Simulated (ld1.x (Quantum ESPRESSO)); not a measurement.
# Mn, TM: a sweep of the radius of the p waves

Aim: generate and test one potential in full, then change the radius of the p waves and see what happens to hardness, ghosts and transferability.

Method: ld1.x (Quantum ESPRESSO) 7.5, PW91, scalar-relativistic.

1 further run of the same task is left out (it didn't finish).

## Step 1: The atom and the settings

Typed settings, in words:

* element: manganese (Mn, Z = 25)
* type: norm-conserving Troullier–Martins (Kleinman–Bylander form)
* frozen core: [Ar]
* valence charge: 7
* reference configuration: 3d5 4s2 4p0
* partial waves: 4s (bound): rc 2.75 bohr; 4p (bound, empty): rc 2.70 bohr; 3d (bound): rc 1.25 bohr
* local potential: the d channel
* core correction: a·sin(br)/r model core inside 0.75 bohr

The outer shells as boxes (Hund's rule for the drawing; the calculation is spin-unpolarised):

```
[Ar] core
3d [↑ ][↑ ][↑ ][↑ ][↑ ]
4s [↑↓]
4p [  ][  ][  ]
```

An earlier all-electron run gives the scale for the radii.

All-electron outer shells of the reference configuration (PW91, scalar-relativistic, ld1.x):

```tsv
shell	level (eV)	outermost node (bohr)	outermost maximum (bohr)
3s	-85.88	0.34	0.74
3p	-54.64	0.31	0.75
3d	-6.84	–	0.76
4s	-5.16	1.05	2.51
4p	-1.42	1.16	3.38
```

## Step 2: Generation of the first potential

Input file Mn.in:

```
 &input
   title='Mn', zed=25., rel=1, dft='PW91', iswitch=3,
   config='[Ar] 3d5 4s2 4p0',
   nld=3, rlderiv=3.00, eminld=-3.0, emaxld=5.0, deld=0.02
 /
 &inputp
   pseudotype=2, tm=.true., lloc=2,
   nlcc=.true., rcore=0.75,
   file_pseudopw='Mn.UPF', file_wfcaegen='ae.wfc', file_wfcncgen='nc.wfc', file_beta='beta', file_chi='chi'
 /
3
4S  1  0   2.00   0.00  2.75  2.75  0.0
4P  2  1   0.00   0.00  2.70  2.70  0.0
3D  3  2   5.00   0.00  1.25  1.25  0.0
 &test
   configts(1)='3d5 4s2 4p0'
 /
```

Started as:

```sh
$ ld1.x < Mn.in > Mn.out
```

What the program wrote to Mn.out (without the banner and most projector matrices):

```text
     Program LD1 v.7.5
     --------------------------- All-electron run ----------------------------

     Mn
     scalar relativistic calculation

     atomic number is 25.00
     dft =PW91   lsd =0 sic =0 latt =0  beta=0.20 tr2=1.0E-14
     Exchange-correlation= PW91
                           (   1   4   2   2   0   0   0)
     mesh =1187 r(mesh) = 100.09544 a.u. xmin = -7.00 dx = 0.01250
     1 Ry =  13.60569312 eV, c = 137.03599908

     n l     nl                  e(Ry)          e(Ha)          e(eV)
     1 0     1S 1( 2.00)      -472.6787      -236.3394     -6431.1214
     2 0     2S 1( 2.00)       -54.6922       -27.3461      -744.1249
     2 1     2P 1( 6.00)       -46.3432       -23.1716      -630.5318
     3 0     3S 1( 2.00)        -6.3120        -3.1560       -85.8790
     3 1     3P 1( 6.00)        -4.0158        -2.0079       -54.6379
     3 2     3D 1( 5.00)        -0.5030        -0.2515        -6.8430
     4 0     4S 1( 2.00)        -0.3792        -0.1896        -5.1594
     4 1     4P 1( 0.00)        -0.1042        -0.0521        -1.4171

     final scf error:  8.3E-16 reached in  34 iterations

     Etot =   -2317.234584 Ry,   -1158.617292 Ha,  -31527.582639 eV

     Ekin =    2342.752160 Ry,    1171.376080 Ha,   31874.766952 eV
     Encl =   -5530.899542 Ry,   -2765.449771 Ha,  -75251.721860 eV
     Eh   =     975.418127 Ry,     487.709064 Ha,   13271.239705 eV
     Exc  =    -104.505329 Ry,     -52.252664 Ha,   -1421.867436 eV

     normalization and overlap integrals

     s(1S/1S) =  1.000000  <r> =   0.0609  <r2> =    0.0050  r(max) =   0.0400
     s(2S/2S) =  1.000000  <r> =   0.2795  <r2> =    0.0922  r(max) =   0.2331
     s(2P/2P) =  1.000000  <r> =   0.2471  <r2> =    0.0751  r(max) =   0.1885
     s(3S/3S) =  1.000000  <r> =   0.8515  <r2> =    0.8371  r(max) =   0.7361
     s(3P/3P) =  1.000000  <r> =   0.9041  <r2> =    0.9647  r(max) =   0.7547
     s(3D/3D) =  1.000000  <r> =   1.2225  <r2> =    2.0251  r(max) =   0.7642
     s(4S/4S) =  1.000000  <r> =   3.0877  <r2> =   11.1028  r(max) =   2.5058
     s(4P/4P) =  1.000000  <r> =   4.5519  <r2> =   24.8158  r(max) =   3.3825

     ------------------------ End of All-electron run ------------------------

     --------------------- Generating NC pseudopotential ---------------------

      Generating local pot.: lloc=2, matching radius rcloc =   1.2500

      Computing core charge for nlcc:

       r > 0.75 : true rho core
       r < 0.75 : rho core = a sin(br)/r    a=  16.65  b=   2.79

      Integrated core pseudo-charge :   9.11

      Wfc   4S  rcut= 2.735  Using Troullier-Martins method

      Wfc   4P  rcut= 2.667  Using Troullier-Martins method

     ------------------- End of pseudopotential generation -------------------

     [... the all-electron block is printed once more ...]


     Computing logarithmic derivative in   3.00385
     Computing logarithmic derivative in   3.00385
     Computing the partial wave expansion
     R is outside the sphere for l=    0 j= 0.00
     R is outside the sphere for l=    1 j= 0.00
       no projector for channel:   2

     ---------------------- Testing the pseudopotential ----------------------

     Mn
     scalar relativistic calculation

     atomic number is 25.00   valence charge is  7.00
     dft =PW91   lsd =0 sic =0 latt =0  beta=0.20 tr2=1.0E-14
     mesh =1187 r(mesh) = 100.09544 xmin = -7.00 dx = 0.01250

     n l     nl             e AE (Ry)        e PS (Ry)    De AE-PS (Ry)
     3 2     3D   1( 5.00)       -0.50295       -0.50295        0.00000
     1 0     4S   1( 2.00)       -0.37921       -0.37921        0.00000
     2 1     4P   1( 0.00)       -0.10416       -0.10416       -0.00000

     eps = 7.7E-15  iter = 30

     Etot =   -2317.234584 Ry,   -1158.617292 Ha,  -31527.582639 eV
     Etotps =   -45.727317 Ry,     -22.863659 Ha,    -622.151848 eV

     Ekin =      54.359556 Ry,      27.179778 Ha,     739.599441 eV
     Encl =    -102.954179 Ry,     -51.477089 Ha,   -1400.762959 eV
     Ehrt =      27.597109 Ry,      13.798554 Ha,     375.477793 eV
     Ecxc =     -25.664586 Ry,     -12.832293 Ha,    -349.184479 eV
     (Ecc =     -15.660251 Ry,      -7.830125 Ha,    -213.068567 eV)
     Epseu=       0.934782 Ry,       0.467391 Ha,      12.718355 eV

     ---------------------- End of pseudopotential test ----------------------
```

Wall time 2.4 s (1 thread, shared host). This counts the later configuration tests of the new file too.

All-electron and pseudo partial waves u(r) = r·R(r), from the program's wave files:

```
r (bohr)   3d AE   3d PS
   0.138  0.1190  0.0356
   0.275  0.4070  0.2313
   0.413  0.6614  0.5597
   0.550  0.8160  0.8355
   0.688  0.8819  0.9465
   0.825  0.8845  0.9269
   0.963  0.8500  0.8623
   1.100  0.7970  0.7980
   1.238  0.7359  0.7359
   1.375  0.6736  0.6736
   1.513  0.6127  0.6127
   1.650  0.5559  0.5559
   1.788  0.5031  0.5031
   1.925  0.4552  0.4552
   2.062  0.4118  0.4118
   2.200  0.3722  0.3722
   2.338  0.3365  0.3365
   2.475  0.3045  0.3045
   2.613  0.2754  0.2754
   2.750  0.2493  0.2493
   2.888  0.2255  0.2255
   3.025  0.2041  0.2041
   3.162  0.1848  0.1848
   3.300  0.1671  0.1671
   3.438  0.1511  0.1511
   3.575  0.1367  0.1367
```

## Step 3: Transferability test

Input file Mn.test.in:

```
 &input
   title='Mn', zed=25., rel=1, dft='PW91', iswitch=2,
   config='[Ar] 3d5 4s2 4p0'
 /
 &test
   file_pseudo='Mn.UPF', nconf=8,
   configts(1)='3d5 4s2 4p0',
   configts(2)='3d5 4s1 4p0',
   configts(3)='3d5 4s0 4p0',
   configts(4)='3d4 4s0 4p0',
   configts(5)='3d5 4s0 4p2',
   configts(6)='3d4 4s2 4p0',
   configts(7)='3d4 4s2 4p1',
   configts(8)='3d5 4s0 4p1'
 /
```

Started as:

```sh
$ ld1.x < Mn.test.in > Mn.test.out
```

Mn.test.out, the pseudopotential blocks, each with the warnings that came before it:

```text
     ---------------------- Testing the pseudopotential ----------------------

     Mn
     scalar relativistic calculation

     atomic number is 25.00   valence charge is  7.00
     dft =PW91   lsd =0 sic =0 latt =0  beta=0.20 tr2=1.0E-14
     mesh =1187 r(mesh) = 100.09544 xmin = -7.00 dx = 0.01250

     n l     nl             e AE (Ry)        e PS (Ry)    De AE-PS (Ry)
     3 2     3D   1( 5.00)       -0.50295       -0.50295        0.00000
     1 0     4S   1( 2.00)       -0.37921       -0.37921        0.00000
     2 1     4P   1( 0.00)       -0.10416       -0.10416       -0.00000

     eps = 6.2E-15  iter = 20

     Etot =   -2317.234584 Ry,   -1158.617292 Ha,  -31527.582639 eV
     Etotps =   -45.727317 Ry,     -22.863659 Ha,    -622.151843 eV

     Ekin =      54.359557 Ry,      27.179779 Ha,     739.599454 eV
     Encl =    -102.954179 Ry,     -51.477090 Ha,   -1400.762965 eV
     Ehrt =      27.597109 Ry,      13.798554 Ha,     375.477792 eV
     Ecxc =     -25.664586 Ry,     -12.832293 Ha,    -349.184479 eV
     (Ecc =     -15.660251 Ry,      -7.830125 Ha,    -213.068567 eV)
     Epseu=       0.934782 Ry,       0.467391 Ha,      12.718355 eV

     ---------------------- End of pseudopotential test ----------------------

     ---------------------- Testing the pseudopotential ----------------------

     Mn
     [...]
     n l     nl             e AE (Ry)        e PS (Ry)    De AE-PS (Ry)
     3 2     3D   1( 5.00)       -1.10225       -1.09746       -0.00479
     1 0     4S   1( 1.00)       -0.87721       -0.87839        0.00118
     2 1     4P   1( 0.00)       -0.53248       -0.53334        0.00086

     eps = 5.2E-15  iter = 17

     Etot =   -2316.611700 Ry,   -1158.305850 Ha,  -31519.107878 eV
     Etotps =   -45.103962 Ry,     -22.551981 Ha,    -613.670664 eV
     dEtot_ae =       0.622883 Ry
     dEtot_ps =       0.623355 Ry,   Delta E=      -0.000472 Ry

     [...]
     ---------------------- End of pseudopotential test ----------------------

     Warning: n=2, l=1 expected 0 nodes, found 1
     ---------------------- Testing the pseudopotential ----------------------

     Mn
     [...]
     n l     nl             e AE (Ry)        e PS (Ry)    De AE-PS (Ry)
     3 2     3D   1( 5.00)       -1.79398       -1.78792       -0.00605  !
     1 0     4S   1( 0.00)       -1.43524       -1.44176        0.00653  !
     2 1     4P   1( 0.00)       -1.03163       -1.07514        0.04352  !

     eps = 4.4E-15  iter = 17

     Etot =   -2315.462088 Ry,   -1157.731044 Ha,  -31503.466614 eV
     Etotps =   -43.950895 Ry,     -21.975448 Ha,    -597.982396 eV
     dEtot_ae =       1.772495 Ry
     dEtot_ps =       1.776422 Ry,   Delta E=      -0.003926 Ry

     [...]
     ---------------------- End of pseudopotential test ----------------------

     Warning: n=1, l=0 expected 0 nodes, found 1
     ---------------------- Testing the pseudopotential ----------------------

     Mn
     [...]
     n l     nl             e AE (Ry)        e PS (Ry)    De AE-PS (Ry)
     3 2     3D   1( 4.00)       -3.03658       -3.08347        0.04689  !
     1 0     4S   1( 0.00)       -2.23074       -2.59730        0.36656  !
     2 1     4P   1( 0.00)       -1.73847       -1.73847        0.00000

     eps = 3.4E-15  iter = 12

     Etot =   -2313.064543 Ry,   -1156.532272 Ha,  -31470.846349 eV
     Etotps =   -41.537122 Ry,     -20.768561 Ha,    -565.141338 eV
     dEtot_ae =       4.170040 Ry
     dEtot_ps =       4.190195 Ry,   Delta E=      -0.020154 Ry

     [...]
     ---------------------- End of pseudopotential test ----------------------

     ---------------------- Testing the pseudopotential ----------------------

     Mn
     [...]
     n l     nl             e AE (Ry)        e PS (Ry)    De AE-PS (Ry)
     3 2     3D   1( 5.00)       -0.71747       -0.71820        0.00073
     1 0     4S   1( 0.00)       -0.51016       -0.51114        0.00099
     2 1     4P   1( 2.00)       -0.20270       -0.20263       -0.00007

     eps = 3.3E-15  iter = 20

     Etot =   -2316.648649 Ry,   -1158.324325 Ha,  -31519.610596 eV
     Etotps =   -45.140444 Ry,     -22.570222 Ha,    -614.167023 eV
     dEtot_ae =       0.585934 Ry
     dEtot_ps =       0.586873 Ry,   Delta E=      -0.000939 Ry

     [...]
     ---------------------- End of pseudopotential test ----------------------

     ---------------------- Testing the pseudopotential ----------------------

     Mn
     [...]
     n l     nl             e AE (Ry)        e PS (Ry)    De AE-PS (Ry)
     3 2     3D   1( 4.00)       -1.49336       -1.51530        0.02194  !
     1 0     4S   1( 2.00)       -1.00186       -0.99675       -0.00512  !
     2 1     4P   1( 0.00)       -0.61737       -0.61737        0.00000

     eps = 7.8E-15  iter = 25

     Etot =   -2316.259128 Ry,   -1158.129564 Ha,  -31514.310885 eV
     Etotps =   -44.741651 Ry,     -22.370826 Ha,    -608.741177 eV
     dEtot_ae =       0.975456 Ry
     dEtot_ps =       0.985666 Ry,   Delta E=      -0.010210 Ry

     [...]
     ---------------------- End of pseudopotential test ----------------------

     BEWARE! Errors in PS-KS equations
     Warning: n=3, l=2 expected 0 nodes, found 1
     ---------------------- Testing the pseudopotential ----------------------

     Mn
     [...]
     n l     nl             e AE (Ry)        e PS (Ry)    De AE-PS (Ry)
     3 2     3D   1( 4.00)       -0.96089       -0.00000       -0.96089  !
     1 0     4S   1( 2.00)       -0.53232       -0.00000       -0.53232  !
     2 1     4P   1( 1.00)       -0.19527       -0.00000       -0.19527  !

     eps = 9.5E-15  iter = 52

     Etot =   -2316.658424 Ry,   -1158.329212 Ha,  -31519.743591 eV
     Etotps =   -20.688431 Ry,     -10.344216 Ha,    -281.480447 eV
     dEtot_ae =       0.576159 Ry
     dEtot_ps =      25.038886 Ry,   Delta E=     -24.462726 Ry

     [...]
     ---------------------- End of pseudopotential test ----------------------

     ---------------------- Testing the pseudopotential ----------------------

     Mn
     [...]
     n l     nl             e AE (Ry)        e PS (Ry)    De AE-PS (Ry)
     3 2     3D   1( 5.00)       -1.19971       -1.19734       -0.00236
     1 0     4S   1( 0.00)       -0.93690       -0.93897        0.00207
     2 1     4P   1( 1.00)       -0.58297       -0.58382        0.00086

     eps = 3.5E-15  iter = 19

     Etot =   -2316.261923 Ry,   -1158.130962 Ha,  -31514.348924 eV
     Etotps =   -44.753439 Ry,     -22.376719 Ha,    -608.901554 eV
     dEtot_ae =       0.972660 Ry
     dEtot_ps =       0.973878 Ry,   Delta E=      -0.001218 Ry

     [...]
     ---------------------- End of pseudopotential test ----------------------
```

1 test gave no usable energy difference (3d4 4s2 4p1).

Excitation and ionisation energies from 3d5 4s2 4p0, with the error of the potential. A star marks tests that logged a warning.

| valence configuration | charge | ΔE all-electron (eV) | error AE − PS (meV) |
| --- | --- | --- | --- |
| 3d5 4s1 4p0 | +1 | 8.475 | -6.4 |
| 3d5 4s0 4p0 * | +2 | 24.116 | -53 |
| 3d4 4s0 4p0 * | +3 | 56.736 | -274 |
| 3d5 4s0 4p2 | 0 | 7.972 | -13 |
| 3d4 4s2 4p0 | +1 | 13.272 | -139 |
| 3d5 4s0 4p1 | +1 | 13.234 | -17 |

(Continued in part 2 of 2.)
